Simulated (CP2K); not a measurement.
# C3H9AlO (SMILES CC(C)[O][AlH2]): PM6

Aim: the energy change on altering one bond length of C3H9AlO at PM6, from 2 runs. 

Program for the calculation: CP2K 2026.2.

1 further run of the same task is left out (it didn't finish).

## Step 1: The structure to begin with

C3H9AlO: 14 atoms, total charge 0, spin state singlet. SMILES: `CC(C)[O][AlH2]`. The shape comes from a force field and isn't a relaxed structure. This is one conformer, not always the lowest.

Bond lengths: C1–C2 1.491 Å, C2–C3 1.522 Å, C2–O4 1.398 Å, O4–Al5 1.811 Å, C1–H6 1.182 Å, C1–H7 1.107 Å, C1–H8 1.078 Å, C2–H9 1.147 Å, C3–H10 1.117 Å, C3–H11 1.084 Å, C3–H12 1.152 Å, Al5–H13 1.617 Å, Al5–H14 1.551 Å. Some angles: C1–C2–C3 107.9°, C1–C2–O4 113.2°, C3–C2–O4 109.4°, C2–O4–Al5 117.5°, C1–C2–H9 104.4°, C3–C2–H9 110.6°, O4–C2–H9 111.3°, C2–C1–H6 108.8°, C2–C1–H7 111.2°, C2–C1–H8 113.4°.

## Step 2: The energy at PM6

Contents of molecule.xyz:

```xyz
14

C     -1.192800     0.320800     1.266500
C     -0.085500     0.097900     0.293700
C      0.265400    -1.382800     0.315900
O     -0.414700     0.477200    -1.010500
Al     0.932200     1.034900    -2.085200
H     -1.507500     1.459800     1.230700
H     -2.107500    -0.224700     0.964900
H     -0.914400     0.115000     2.287200
H      0.784400     0.724500     0.702300
H      1.172800    -1.570700    -0.307100
H     -0.561600    -2.010400     0.004200
H      0.594500    -1.679300     1.379000
H      1.291800     2.611600    -2.096500
H      1.730000    -0.003300    -2.916200
```

Contents of molecule.inp:

```
&FORCE_EVAL
  METHOD QUICKSTEP
  &DFT
    &QS
      METHOD PM6
      EPS_DEFAULT 1.0E-10
      &SE
        &COULOMB
          CUTOFF [angstrom] 50
          RC_RANGE [angstrom] 0
        &END
        &EXCHANGE
          CUTOFF [angstrom] 50
          RC_RANGE [angstrom] 0
        &END
      &END
    &END
    &POISSON
      PERIODIC NONE
      POISSON_SOLVER ANALYTIC
    &END
    &SCF
      SCF_GUESS ATOMIC
      EPS_SCF 1.0E-07
      MAX_SCF 50
      &OT
        MINIMIZER DIIS
        PRECONDITIONER FULL_SINGLE_INVERSE
      &END
      &OUTER_SCF
        EPS_SCF 1.0E-07
        MAX_SCF 10
      &END
    &END
    &PRINT
      &MOMENTS
        PERIODIC F
        REFERENCE COM
        MAX_MOMENT 1
      &END
      &MO_CUBES
        NLUMO 3
        NHOMO -1
        WRITE_CUBE F
      &END
      &HIRSHFELD OFF
      &END
    &END
  &END
  &SUBSYS
    &CELL
      ABC 15.8 16.6 17.2
      PERIODIC NONE
    &END
    &TOPOLOGY
      COORD_FILE_NAME molecule.xyz
      COORD_FILE_FORMAT XYZ
      &CENTER_COORDINATES
      &END
    &END
  &END
&END
&GLOBAL
  PROJECT molecule
  RUN_TYPE ENERGY
  PRINT_LEVEL MEDIUM
&END
```

Command:

```sh
$ OMP_NUM_THREADS=1 cp2k.psmp -i molecule.inp -o molecule.out
```

The log of the run:

```text
CP2K| version string:                                       CP2K version 2026.2
[...]
 GLOBAL| Method name                                                        CP2K
[...]
 GLOBAL| Run type                                                         ENERGY
[...]
                             - Atoms:                                         14
[...]
                             - Spherical basis functions:                     34
[...]
 Number of electrons:                                                         30
[...]
     1 OT DIIS     0.80E-01    0.0     0.21708092       -23.4320473544 -2.34E+01
[...]
    16 OT DIIS     0.80E-01    0.0     0.00000004       -30.5437767058 -2.43E-12
  *** SCF run converged in    16 steps ***
  Core-core repulsion energy [eV]:                           2266.61482828091903
  Core Hamiltonian energy [eV]:                             -1349.62772626033598
  Two-electron integral energy [eV]:                        -3496.25106877970757
  Electronic energy [eV]:                                   -3097.75326065018953
  Total energy [eV]:                                         -831.13843236927050
  Atomic reference energy [eV]:                               830.61202083231569
  Heat of formation [kcal/mol]:                               -12.13933938900675
[...]
 SE_DIPOLE| Moment [Debye]         -1.77536804      -0.28694249      -0.36415594
 SE_DIPOLE| Derivative [a.u.]       0.00000000       0.00000000       0.00000000
 *** WARNING in qs_scf_post_se.F:140 :: Printing of MO cube files not ***
 *** implemented for Semi-Empirical method.                           ***
 ENERGY| Total FORCE_EVAL ( QS ) energy [hartree]            -30.543776705756052
[...]
```

It took 2.9 s on 1 thread of Intel Xeon Platinum 8175M at 2.50GHz (Skylake/Cascade Lake), shared host; peak memory 0.19 GiB.

## Step 3: The distorted shape

Contents of molecule.xyz:

```xyz
14

C     -1.164951     0.300213     1.368603
C     -0.057651     0.077313     0.395803
C      0.293249    -1.403387     0.418003
O     -0.386851     0.456613    -0.908397
Al     0.960049     1.014313    -1.983097
H     -1.479651     1.439213     1.332803
H     -2.079651    -0.245287     1.067003
H     -0.914400     0.115000     2.287200
H      0.812249     0.703913     0.804403
H      1.200649    -1.591287    -0.204997
H     -0.533751    -2.030987     0.106303
H      0.622349    -1.699887     1.481103
H      1.319649     2.591013    -1.994397
H      1.757849    -0.023887    -2.814097
```

Contents of mol.inp:

```
&FORCE_EVAL
  METHOD QS
  &DFT
    CHARGE 0
    MULTIPLICITY 1
    &QS
      METHOD PM6
      EPS_DEFAULT 1.0E-10
      &SE
        &COULOMB
          CUTOFF [angstrom] 50
          RC_RANGE [angstrom] 0
        &END COULOMB
        &EXCHANGE
          CUTOFF [angstrom] 50
          RC_RANGE [angstrom] 0
        &END EXCHANGE
      &END SE
    &END QS
    &POISSON
      PERIODIC NONE
      POISSON_SOLVER ANALYTIC
    &END POISSON
    &SCF
      SCF_GUESS ATOMIC
      EPS_SCF 1.0E-07
      MAX_SCF 50
      &OT ON
        MINIMIZER DIIS
        PRECONDITIONER FULL_SINGLE_INVERSE
      &END OT
      &OUTER_SCF
        EPS_SCF 1.0E-07
        MAX_SCF 10
      &END OUTER_SCF
    &END SCF
    &PRINT
      &MOMENTS
        PERIODIC F
        REFERENCE COM
        MAX_MOMENT 1
      &END MOMENTS
      &MO_CUBES
        NLUMO 3
        NHOMO -1
        WRITE_CUBE F
      &END MO_CUBES
      &HIRSHFELD OFF
      &END HIRSHFELD
    &END PRINT
  &END DFT
  &SUBSYS
    &CELL
      ABC [angstrom] 15.8 16.6 17.1
      PERIODIC NONE
    &END CELL
    &TOPOLOGY
      COORD_FILE_NAME molecule.xyz
      COORD_FILE_FORMAT XYZ
      &CENTER_COORDINATES
      &END CENTER_COORDINATES
    &END TOPOLOGY
  &END SUBSYS
&END FORCE_EVAL

&GLOBAL
  PROJECT mol
  RUN_TYPE ENERGY
  PRINT_LEVEL MEDIUM
&END GLOBAL
```

Command:

```sh
$ OMP_NUM_THREADS=1 cp2k.psmp -i mol.inp > mol.out 2>&1
```

The log of the run:

```text
CP2K| version string:                                       CP2K version 2026.2
[...]
 GLOBAL| Method name                                                        CP2K
[...]
 GLOBAL| Run type                                                         ENERGY
[...]
                             - Atoms:                                         14
[...]
                             - Spherical basis functions:                     34
[...]
 Number of electrons:                                                         30
[...]
     1 OT DIIS     0.80E-01    0.0     0.21898264       -23.3674034965 -2.34E+01
[...]
    16 OT DIIS     0.80E-01    0.0     0.00000005       -30.5365818457 -4.01E-12
  *** SCF run converged in    16 steps ***
  Core-core repulsion energy [eV]:                           2273.05929758027469
  Core Hamiltonian energy [eV]:                             -1350.85490703681739
  Two-electron integral energy [eV]:                        -3506.29408162834443
  Electronic energy [eV]:                                   -3104.00194785098984
  Total energy [eV]:                                         -830.94265027071515
  Atomic reference energy [eV]:                               830.61202083231569
  Heat of formation [kcal/mol]:                                -7.62449658293077
[...]
 SE_DIPOLE| Moment [Debye]         -1.75393813      -0.30840673      -0.26107332
 SE_DIPOLE| Derivative [a.u.]       0.00000000       0.00000000       0.00000000
 *** WARNING in qs_scf_post_se.F:140 :: Printing of MO cube files not ***
 *** implemented for Semi-Empirical method.                           ***
 ENERGY| Total FORCE_EVAL ( QS ) energy [hartree]            -30.536581845708234
[...]
```

Run time: 2.9 s. Hardware: 1 thread of Intel Xeon Platinum 8175M at 2.50GHz (Skylake/Cascade Lake), shared host; peak memory 0.19 GiB.

## Step 4: Outcome

Level: PM6.

```
                                                         quantity           value
                                        first shape: total energy    -30.54378 Eh
                                       first shape: dipole moment          1.83 D
                                   first shape: heat of formation  -12.1 kcal/mol
                                    distorted shape: total energy    -30.53658 Eh
                                   distorted shape: dipole moment          1.80 D
                               distorted shape: heat of formation   -7.6 kcal/mol
energy change with the C1–H8 bond shortened from 1.078 to 0.970 Å        0.196 eV
```

With the C1–H8 bond shortened from 1.078 to 0.970 Å the energy rises by 0.20 eV (18.9 kJ/mol). The first shape isn't relaxed at this level, so the change isn't measured from a minimum.
